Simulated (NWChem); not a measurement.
# CoH2S2 (Co(SH)2): levels of theory compared

We compute a comparison of 3 runs (UHF/STO-3G, UB3LYP/6-31G*) of CoH2S2 (Co(SH)2). 

The calculation is run with NWChem 7.3.0.

2 further runs of the same task are left out: 2 that didn't finish.

### 1 Starting point

CoH2S2 has 5 atoms, charge 0, and is taken as a quartet. SMILES: `[SH][Co][SH]`. Geometry: a GFN2-xTB relaxation, a rough one for these elements and not checked as a minimum. This is one conformer, not always the lowest.

Bond lengths: Co1–S2 2.126 Å, Co1–S4 2.127 Å, S2–H3 1.335 Å, S4–H5 1.331 Å. Angles: S2–Co1–S4 144.0°, Co1–S2–H3 92.2°, Co1–S4–H5 96.0°.

### 2 Energy and forces at UHF/STO-3G (run 1)

Contents of job.nw:

```
START job
TITLE "CoH2S2"
memory stack 880 mb heap 220 mb global 1100 mb

GEOMETRY noautosym nocenter noautoz
  Co     0.518630     0.147050    -0.135070
  S     -0.159970    -0.034580     1.871040
  H      1.009430     0.384020     2.359910
  S     -0.055710    -0.067220    -2.171770
  H     -1.312370    -0.429270    -1.924120
END

BASIS spherical bse
  * library STO-3G
END

SCF
  quartet
  uhf
  thresh 1e-08
  maxiter 80
END

TASK scf gradient
```

The run is started by

```bash
$ nwchem job.nw > job.out
```

Output:

```text
[...]
  functions       =    38
[...]
  wavefunction    = UHF
[...]
         Total SCF energy =  -2154.047985576727
      One electron energy =  -3534.575981967148
      Two electron energy =   1104.215201906000
 Nuclear repulsion energy =    276.312794484421
                       Sz =      1.5000
                 Sz(Sz+1) =      3.7500
                      S^2 =      4.7707
[...]
                         UHF ENERGY GRADIENTS
    atom               coordinates                        gradient
                 x          y          z           x          y          z
   1 Co      0.980069   0.277884  -0.255245   -0.035001  -0.010768   0.004531
   2 S      -0.302299  -0.065347   3.535753    0.006614   0.000933  -0.035250
   3 H       1.907546   0.725693   4.459583    0.007292   0.002675  -0.004322
   4 S      -0.105277  -0.127027  -4.104050    0.019380   0.006219   0.024894
   5 H      -2.480020  -0.811203  -3.636060    0.001715   0.000940   0.010147
[...]
```

Wall time 13 s (1 thread of AMD EPYC 9R45 (Zen 5), shared host); peak memory 0.1 GiB.

### 3 Energy and forces at UB3LYP/6-31G(d) (spherical functions) (run 2)

Contents of calc.nw:

```
START calc
TITLE "CoH2S2 B3LYP"
memory 2200 mb

GEOMETRY units bohr noautosym nocenter noautoz
 Co     0.98006866     0.27788423    -0.25524531
 S     -0.30229949    -0.06534673     3.53575317
 H      1.90754624     0.72569263     4.45958358
 S     -0.10527664    -0.12702739    -4.10405051
 H     -2.48001987    -0.81120273    -3.63605983
END

BASIS spherical bse
 * library 6-31G*
END

DFT
 xc b3lyp
 mult 4
 grid xfine
 convergence energy 1e-08
 maxiter 100
 mulliken
 print medium
END

TASK dft gradient
```

The run is started by

```bash
$ nwchem calc.nw > calc.out
```

Output:

```text
[...]
          Wavefunction type:  spin polarized.
          No. of atoms     :     5
          No. of electrons :    61
[...]
          Charge           :     0
          Spin multiplicity:     4
[...]
          AO basis - number of functions:    74
[...]
              XC Information
              --------------
                         B3LYP Method XC Potential
                     Hartree-Fock (Exact) Exchange  0.200
                        Slater Exchange Functional  0.800 local
                    Becke 1988 Exchange Functional  0.720 non-local
              Lee-Yang-Parr Correlation Functional  0.810
                  VWN I RPA Correlation Functional  0.190 local
[...]
 d= 0,ls=0.0,diis     1  -2179.5359475243 -2.46D+03  1.05D-01  9.89D-01     2.7
[...]
 d= 0,ls=0.0,diis    36  -2180.2288045865 -2.86D-09  1.51D-07  1.86D-11    63.1
[...]
         Total DFT energy =    -2180.228804586486
      One electron energy =    -3566.839496091594
           Coulomb energy =     1221.906369697084
    Exchange-Corr. energy =     -111.608452588899
 Nuclear repulsion energy =      276.312774396923
[...]
      Total Density - Mulliken Population Analysis
     ---------------------------------------------
    Atom       Charge   Shell Charges
 -----------   ------   -------------------------------------------------------
    1 Co  27    26.56   2.00  2.00  6.00  2.00  6.00  0.72  0.56  0.13  0.04  4.69  2.42  0.00
    2 S   16    16.31   2.00  2.00  5.97  1.36  3.08  0.50  1.35  0.05
    3 H    1     0.90   0.50  0.40
    4 S   16    16.35   2.00  2.00  5.97  1.36  3.10  0.50  1.38  0.05
    5 H    1     0.87   0.50  0.37
[...]
      <S2> =      3.7596 (Exact =     3.7500)
[...]
  wavefunction    = open shell
                         DFT ENERGY GRADIENTS
    atom               coordinates                        gradient
                 x          y          z           x          y          z
   1 Co      0.980069   0.277884  -0.255245   -0.002690  -0.000960  -0.001982
   2 S      -0.302299  -0.065347   3.535753    0.010197   0.003547  -0.006799
   3 H       1.907546   0.725693   4.459584   -0.009809  -0.003633  -0.007274
   4 S      -0.105277  -0.127027  -4.104051   -0.008189  -0.001968   0.017698
   5 H      -2.480020  -0.811203  -3.636060    0.010491   0.003014  -0.001644
[...]
```

Run time: 69 s. Hardware: 1 thread of AMD EPYC 9R45 (Zen 5), shared host; peak memory 0.14 GiB.

### 4 Energy and gradient at UB3LYP/6-31G(d) (Cartesian functions) (run 3)

Contents of run.py:

```python
from ase import Atoms
from ase.calculators.nwchem import NWChem

mol = Atoms(['Co', 'S', 'H', 'S', 'H'], positions=[
    [0.518630, 0.147050, -0.135070],
    [-0.159970, -0.034580, 1.871040],
    [1.009430, 0.384020, 2.359910],
    [-0.055710, -0.067220, -2.171770],
    [-1.312370, -0.429270, -1.924120],
])

calc = NWChem(
    label='coh2s2',
    theory='dft',
    memory='2200 mb',
    basis='6-31G*',
    dft={'xc': 'b3lyp', 'mult': '4', 'grid': 'xfine', 'convergence': 'energy 1e-08', 'iterations': '100', 'mulliken': None},
)
mol.calc = calc

forces = mol.get_forces()
print("Total energy (eV):", round(mol.get_potential_energy(), 6))
print("forces (eV/A):")
for s, f in zip(mol.symbols, forces):
    print(f"{s:2s} {f[0]:10.5f} {f[1]:10.5f} {f[2]:10.5f}")
```

The run is started by

```bash
$ export ASE_NWCHEM_COMMAND="nwchem PREFIX.nwi > PREFIX.nwo"
$ python run.py
```

Output:

```text
Total energy (eV): -59327.427518
forces (eV/A):
Co    0.11986    0.04273    0.09775
S    -0.50065   -0.17720    0.20008
H     0.50008    0.18563    0.37744
S     0.41986    0.10392   -0.74223
H    -0.53921   -0.15514    0.06695
```

The calculator wrote coh2s2.nwi:

```
title "coh2s2"

permanent_dir coh2s2

scratch_dir coh2s2

start coh2s2

geometry units angstrom nocenter noautosym noautoz
  Co 5.1863000000000004e-01 1.4704999999999999e-01 -1.3507000000000000e-01
  S  -1.5997000000000000e-01 -3.4580000000000000e-02 1.8710400000000000e+00
  H  1.0094300000000000e+00 3.8401999999999997e-01 2.3599100000000002e+00
  S  -5.5710000000000003e-02 -6.7220000000000002e-02 -2.1717700000000000e+00
  H  -1.3123700000000000e+00 -4.2926999999999998e-01 -1.9241200000000001e+00
end

memory 2200 mb

basis noprint
   * library 6-31G*
end

dft
  xc b3lyp
  mult 4
  grid xfine
  convergence energy 1e-08
  iterations 100
  mulliken
end

task dft gradient
```

coh2s2.nwo:

```text
Northwest Computational Chemistry Package (NWChem) 7.3.0
             --------------------------------------------------------

           Job information
           ---------------

    nwchem branch   = 7.3.0
    use scalapack   = T
    input           = coh2s2.nwi
    prefix          = coh2s2.
    data base       = coh2s2/coh2s2.db
    status          = startup
    nproc           =        1

           Memory information
           ------------------

    heap     =     72089596 doubles =      550.0 Mbytes
    stack    =     72089601 doubles =      550.0 Mbytes
    global   =    144179200 doubles =     1100.0 Mbytes (distinct from heap & stack)
    total    =    288358397 doubles =     2200.0 Mbytes
    verify   = yes
    hardfail = no

[... 111 lines left out ...]
          Convergence on energy requested:  1.00D-08
[... 26 lines left out ...]
          Convergence Information
[... 30 lines left out ...]
 1-e energy   =   -3564.837845
[... 58 lines left out ...]
      One electron energy =    -3566.722853307748
[... 8 lines left out ...]
                    DFT Final Alpha Molecular Orbital Analysis
[... 1337 lines left out ...]
          Convergence on gradient requested:  5.00D-04
[... 27 lines left out ...]
          total energy or number of iterations.
[... 28 lines left out ...]
    atom               coordinates                        gradient
                 x          y          z           x          y          z
   1 Co      0.980069   0.277884  -0.255245   -0.002331  -0.000831  -0.001901
   2 S      -0.302299  -0.065347   3.535753    0.009736   0.003446  -0.003891
   3 H       1.907546   0.725693   4.459583   -0.009725  -0.003610  -0.007340
   4 S      -0.105277  -0.127027  -4.104050   -0.008165  -0.002021   0.014434
   5 H      -2.480020  -0.811203  -3.636060    0.010486   0.003017  -0.001302

                 ----------------------------------------
                 |  Time  |  1-e(secs)   |  2-e(secs)   |
                 ----------------------------------------
                 |  CPU   |       0.00   |       3.42   |
                 ----------------------------------------
                 |  WALL  |       0.00   |       3.42   |
                 ----------------------------------------

 Task  times  cpu:       74.8s     wall:       74.8s
 Total times  cpu:       74.8s     wall:       74.8s
```

Wall time 76 s (1 thread of AMD EPYC 9R45 (Zen 5), shared host); peak memory 0.14 GiB.

### 5 The series

| run | level | iteration cap | module | energy (Eh) | dipole moment (D) | HOMO energy (eV) | LUMO energy (eV) | wall time |
| --- | --- | --- | --- | --- | --- | --- | --- | --- |
| 1 | UHF/STO-3G | 80 | scf | -2154.047986 | 0.82 | -5.14 | 3.82 | 13 s |
| 2 | UB3LYP/6-31G* (spherical functions) | 100 | dft | -2180.228805 | 1.85 | -6.89 | -3.25 | 69 s |
| 3 | UB3LYP/6-31G* (Cartesian functions) | 100 | dft | -2180.242765 | 1.88 | -6.88 | -3.27 | 76 s |

### 6 Outcome

| quantity | value |
| --- | --- |
| run 3: total energy | -2180.24277 Eh |
| run 3: dipole moment | 1.88 D |
| run 3: HOMO energy (highest over α and β) | -6.88 eV |
| run 3: LUMO energy (lowest over α and β) | -3.27 eV |
| run 3: ⟨S²⟩ | 3.760 |
| run 3: largest force on an atom | 0.859 eV/Å |

The dipole moment (its size) runs from 0.82 D (UHF/STO-3G) to 1.88 D (UB3LYP/6-31G*). The two ends differ in method and basis. In run 1 the basis is minimal, so the values are rough. Spin contamination of the reference: run 1 ⟨S²⟩ = 4.77. Where it is this large, the reference is a mixture of spin states, and values that rest on it are in doubt. All runs together took 2.6 min, the longest 76 s.
